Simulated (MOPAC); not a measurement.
# C2H4F2OSi (SMILES O/C(=C\F)[SiH2]F), step by step

Aim: a structure relaxation (singlet C2H4F2OSi, PM6-D3H4), then the harmonic vibrations (singlet C2H4F2OSi, PM6-D3H4), then the charge distribution (singlet C2H4F2OSi, PM6-D3H4), then the excited states (singlet C2H4F2OSi, INDO/S(8 orbitals)), then the energy (doublet C2H4F2OSi−, PM6-D3H4), then a structure relaxation (doublet C2H4F2OSi−, PM6-D3H4) of C2H4F2OSi. 

The calculation is run with MOPAC 23.2.5.

8 further runs of the same task are left out: 2 that didn't finish, 6 set aside as unsound or not needed.

## 1. The molecule

The species is C2H4F2OSi (10 atoms), meant as a singlet with charge 0. SMILES: `O/C(=C\F)[SiH2]F`. All atoms were displaced at random from a relaxed shape. The run starts from this shape.

Bond lengths: O1–C2 1.320 Å, C2–C3 1.363 Å, C3–F4 1.411 Å, C2–Si5 1.897 Å, Si5–F6 1.545 Å, O1–H7 1.021 Å, C3–H8 1.031 Å, Si5–H9 1.437 Å, Si5–H10 1.476 Å. Some angles: O1–C2–C3 125.3°, O1–C2–Si5 113.7°, C3–C2–Si5 120.6°, C2–C3–F4 119.2°, C2–Si5–F6 108.2°, C2–O1–H7 111.4°, C2–C3–H8 129.4°, F4–C3–H8 111.3°, C2–Si5–H9 107.7°, C2–Si5–H10 112.6°.

## 2. A geometry optimisation at PM6-D3H4 (run 1)

input.mop

```
PM6-D3H4 GRADIENTS EF GNORM=0.01 CYCLES=300 AUX(PRECISION=9) THREADS=1
optimise of C2H4F2OSi

O      1.083667    -0.042500    -1.330028
C      0.399768    -0.103681    -0.203221
C      0.704104    -0.900147     0.860483
F      1.924452    -1.607494     0.864433
Si    -1.226941     0.871701    -0.245890
F     -1.950395     0.661044     1.103144
H      1.954092    -0.571572    -1.266091
H      0.183332    -1.046429     1.738474
H     -0.896187     2.269952    -0.289393
H     -2.128846     0.421813    -1.323666
```

The run is started by

```console
$ mopac input.mop
```

input.out:

```text
MOPAC v23.2.5
PM6-D3H4 CALCULATION RESULTS
[...]
 *  GNORM      - EXIT WHEN GRADIENT NORM DROPS BELOW 0.010
[...]
           Empirical Formula: C2 H4 O F2 Si  =    10 atoms
      MOLECULAR POINT GROUP   :   Cs
[...]
 CYCLE:     1 TIME:   0.012 TIME LEFT:  2.00D  GRAD.:   137.553 HEAT: -162.5303
[...]
 CYCLE:    46 TIME:   0.008 TIME LEFT:  2.00D  GRAD.:     0.028 HEAT: -169.0363
[...]
     SCF FIELD WAS ACHIEVED
[...]
          FINAL HEAT OF FORMATION =       -169.03632 KCAL/MOL =    -707.24798 KJ/MOL
          COSMO AREA              =        132.60 SQUARE ANGSTROMS
          COSMO VOLUME            =        123.77 CUBIC ANGSTROMS
          GRADIENT NORM           =          0.02842          =       0.00899 PER ATOM
          IONIZATION POTENTIAL    =          9.585753 EV
          HOMO LUMO ENERGIES (EV) =         -9.586 -0.294
          NO. OF FILLED LEVELS    =         18
          MOLECULAR WEIGHT        =        110.1353         POINT GROUP:  Cs
[...]
              NET ATOMIC CHARGES AND DIPOLE CONTRIBUTIONS
  ATOM NO.   TYPE          CHARGE      No. of ELECS.   s-Pop       p-Pop       d-Pop
    1          O          -0.446821        6.4468     1.80238     4.64444
    2          C          -0.040372        4.0404     1.15791     2.88246
    3          C          -0.130597        4.1306     1.14772     2.98287
    4          F          -0.157126        7.1571     1.96905     5.18808
    5         Si           0.607711        3.3923     1.13162     1.39498     0.86569
    6          F          -0.343943        7.3439     1.93065     5.41329
    7          H           0.319981        0.6800     0.68002
    8          H           0.177204        0.8228     0.82280
    9          H           0.006953        0.9930     0.99305
   10          H           0.007011        0.9930     0.99299
 DIPOLE           X         Y         Z       TOTAL
 POINT-CHG.    -1.601     1.724    -1.397     2.736
 HYBRID         1.348    -1.230     0.749     1.973
 SUM           -0.253     0.494    -0.648     0.853
[...]
 * JOB ENDED NORMALLY *
[...]
```

Wall time 0.3 s (1 thread of Arm Neoverse N1, shared host).

Steps, from the record of the run:

| step | energy from the first frame kept (eV) | largest force (eV/Å) |
| --- | --- | --- |
| 0 | 0.0000 | 3.0712 |
| 2 | -0.1922 | 2.3637 |
| 4 | -0.2710 | 0.5530 |
| 6 | -0.2721 | 0.5292 |
| 8 | -0.2804 | 0.0876 |
| 10 | -0.2810 | 0.0356 |
| 12 | -0.2815 | 0.0483 |
| 14 | -0.2817 | 0.0339 |
| 16 | -0.2818 | 0.0301 |
| 18 | -0.2820 | 0.0493 |
| 20 | -0.2820 | 0.0103 |
| 22 | -0.2821 | 0.0252 |
| 24 | -0.2821 | 0.0104 |
| 26 | -0.2821 | 0.0031 |
| 28 | -0.2821 | 0.0101 |
| 30 | -0.2821 | 0.0021 |
| 32 | -0.2821 | 0.0031 |
| 34 | -0.2821 | 0.0019 |
| 36 | -0.2821 | 0.0012 |
| 38 | -0.2821 | 0.0009 |
| 40 | -0.2821 | 0.0008 |
| 42 | -0.2821 | 0.0007 |
| 44 | -0.2821 | 0.0006 |
| 45 | -0.2821 | 0.0006 |

After the run. Bond lengths: O1–C2 1.383 Å, C2–C3 1.346 Å, C3–F4 1.341 Å, C2–Si5 1.894 Å, Si5–F6 1.599 Å, O1–H7 0.989 Å, C3–H8 1.085 Å, Si5–H9 1.457 Å, Si5–H10 1.457 Å. Some angles: O1–C2–C3 122.9°, O1–C2–Si5 113.7°, C3–C2–Si5 123.4°, C2–C3–F4 120.2°, C2–Si5–F6 106.4°, C2–O1–H7 113.0°, C2–C3–H8 128.5°, F4–C3–H8 111.3°, C2–Si5–H9 111.1°, C2–Si5–H10 111.1°.

## 3. Vibrational wavenumbers at PM6-D3H4 (run 2)

mol.mop

```
pm6-d3h4 let thermo force threads=1 aux(precision=6)
C2H4F2OSi charge 0

O 1.140481 1 -0.044641 1 -1.341452 1
C 0.373720 1 -0.138154 1 -0.193930 1
C 0.730965 1 -0.889030 1 0.864966 1
F 1.873764 1 -1.590586 1 0.839837 1
Si -1.218323 1 0.886058 1 -0.256380 1
F -1.968281 1 0.641078 1 1.134120 1
H 1.967517 1 -0.585689 1 -1.298364 1
H 0.204413 1 -1.027704 1 1.802969 1
H -0.922690 1 2.311688 1 -0.320325 1
H -2.113783 1 0.402120 1 -1.299312 1
```

The run is started by

```console
$ mopac mol.mop
```

mol.out:

```text
MOPAC v23.2.5
PM6-D3H4 CALCULATION RESULTS
[...]
           Empirical Formula: C2 H4 O F2 Si  =    10 atoms
      MOLECULAR POINT GROUP   :   Cs
[...]
 DIPOLE           X         Y         Z       TOTAL
 POINT-CHG.    -0.388    -2.709     0.022     2.736
 HYBRID        -0.043     1.972    -0.012     1.973
 SUM           -0.430    -0.737     0.010     0.853
          GRADIENT NORM =   0.08742
[...]
          ZERO POINT ENERGY      33.689 KCAL/MOL
[...]
 FREQUENCY            49.09         Si 5 -- F  6         +22.2% (575.7%)      0.0%
[...]
 FREQUENCY           135.23         C  3 -- H  8         +22.6% (324.9%)      0.5%
[...]
 FREQUENCY          2144.33         Si 5 -- H 10         +49.6% ( 71.3%)     98.2%
[...]
 FREQUENCY          2147.45         Si 5 -- H  9         +49.8% ( 70.3%)     96.7%
[...]
 FREQUENCY          2521.73         O  1 -- H  7         +99.2% ( 99.7%)     98.3%
[...]
 FREQUENCY          2728.11         C  3 -- H  8         +97.4% ( 99.9%)    100.0%
[...]
   TEMP. (K)   PARTITION FUNCTION   H.O.F.    ENTHALPY  HEAT CAPACITY ENTROPY
                                   KCAL/MOL   CAL/MOLE    CAL/K/MOL  CAL/K/MOL
 298.00  VIB.     0.7573D+02                  3000.8855    19.6390    18.6692
         ROT.     0.2622D+06                   888.2803     2.9808    27.7747
         INT.     0.1986D+08                  3889.1658    22.6198    46.4439
         TRA.     0.1117D+28                  1480.4672     4.9680    40.0035
         TOT.                     -169.036    5369.6330    27.5878    86.4474
 200.00  VIB.     0.1422D+02                  1353.1434    13.8217    12.0414
         ROT.     0.1441D+06                   596.1613     2.9808    26.5860
[...]
           FORCE CONSTANT IN CARTESIAN COORDINATES (Millidynes/A)
    ATOM   CHEMICAL       X               Y               Z
   NUMBER   SYMBOL  FORCE CONSTANT  FORCE CONSTANT  FORCE CONSTANT
      1       O        6.459567        3.892596        0.296660
      2       C        8.878479       10.670951        1.413732
      3       C        9.277919       12.125195        1.614782
      4       F        2.068045        6.098909        0.226828
      5      Si        5.495786        5.031502        4.657047
      6       F        3.380941        0.346324        0.281619
      7       H        1.627625        2.850608        0.060630
      8       H        4.116324        0.887580        0.295125
      9       H        0.434785        0.871581        1.942148
     10       H        0.441200        0.870377        1.936937
[...]
 * JOB ENDED NORMALLY *
[...]
```

It took 0.4 s on 1 thread of Arm Neoverse N1, shared host.

## 4. Energy and one-electron properties at PM6-D3H4 (run 3)

c2h4f2osi.mop

```
PM6-D3H4 1SCF SUPER PRTINT BONDS AUX(PRECISION=9) THREADS=1
PM6-D3H4 properties
OC(=CF)[SiH2]F
O 1.140481 1 -0.044641 1 -1.341452 1
C 0.373720 1 -0.138154 1 -0.193930 1
C 0.730965 1 -0.889030 1 0.864966 1
F 1.873764 1 -1.590586 1 0.839837 1
Si -1.218323 1 0.886058 1 -0.256380 1
F -1.968281 1 0.641078 1 1.134120 1
H 1.967517 1 -0.585689 1 -1.298364 1
H 0.204413 1 -1.027704 1 1.802969 1
H -0.922690 1 2.311688 1 -0.320325 1
H -2.113783 1 0.402120 1 -1.299312 1
```

The run is started by

```console
$ mopac c2h4f2osi.mop
```

c2h4f2osi.out:

```text
MOPAC v23.2.5
PM6-D3H4 CALCULATION RESULTS
[...]
           Empirical Formula: C2 H4 O F2 Si  =    10 atoms
      MOLECULAR POINT GROUP   :   Cs
[...]
     SCF FIELD WAS ACHIEVED
[...]
          FINAL HEAT OF FORMATION =       -169.03633 KCAL/MOL =    -707.24801 KJ/MOL
          COSMO AREA              =        132.60 SQUARE ANGSTROMS
          COSMO VOLUME            =        123.77 CUBIC ANGSTROMS
          IONIZATION POTENTIAL    =          9.585769 EV
          HOMO LUMO ENERGIES (EV) =         -9.586 -0.294
          NO. OF FILLED LEVELS    =         18
          MOLECULAR WEIGHT        =        110.1353         POINT GROUP:  Cs
[...]
                             CARTESIAN COORDINATES
   1    O        1.140481000    -0.044641000    -1.341452000
   2    C        0.373720000    -0.138154000    -0.193930000
   3    C        0.730965000    -0.889030000     0.864966000
   4    F        1.873764000    -1.590586000     0.839837000
   5   Si       -1.218323000     0.886058000    -0.256380000
   6    F       -1.968281000     0.641078000     1.134120000
   7    H        1.967517000    -0.585689000    -1.298364000
   8    H        0.204413000    -1.027704000     1.802969000
   9    H       -0.922690000     2.311688000    -0.320325000
  10    H       -2.113783000     0.402120000    -1.299312000
[...]
              NET ATOMIC CHARGES AND DIPOLE CONTRIBUTIONS
  ATOM NO.   TYPE          CHARGE      No. of ELECS.   s-Pop       p-Pop       d-Pop
    1          O          -0.446820        6.4468     1.80238     4.64444
    2          C          -0.040384        4.0404     1.15790     2.88248
    3          C          -0.130574        4.1306     1.14773     2.98285
    4          F          -0.157132        7.1571     1.96905     5.18808
    5         Si           0.607698        3.3923     1.13163     1.39499     0.86569
    6          F          -0.343940        7.3439     1.93065     5.41329
    7          H           0.319988        0.6800     0.68001
    8          H           0.177196        0.8228     0.82280
    9          H           0.006955        0.9930     0.99305
   10          H           0.007012        0.9930     0.99299
 DIPOLE           X         Y         Z       TOTAL
 POINT-CHG.    -1.601     1.724    -1.397     2.736
 HYBRID         1.348    -1.230     0.749     1.973
 SUM           -0.253     0.494    -0.648     0.853
[...]
 * JOB ENDED NORMALLY *
[...]
```

Run time: 0.04 s. Hardware: 1 thread of Arm Neoverse N1, shared host.

Atomic charges (e):

| atom | program's own |
| --- | --- |
| O1 | -0.447 |
| C2 | -0.040 |
| C3 | -0.131 |
| F4 | -0.157 |
| Si5 | +0.608 |
| F6 | -0.344 |
| H7 | +0.320 |
| H8 | +0.177 |
| H9 | +0.007 |
| H10 | +0.007 |

[end of part 1 of 2]
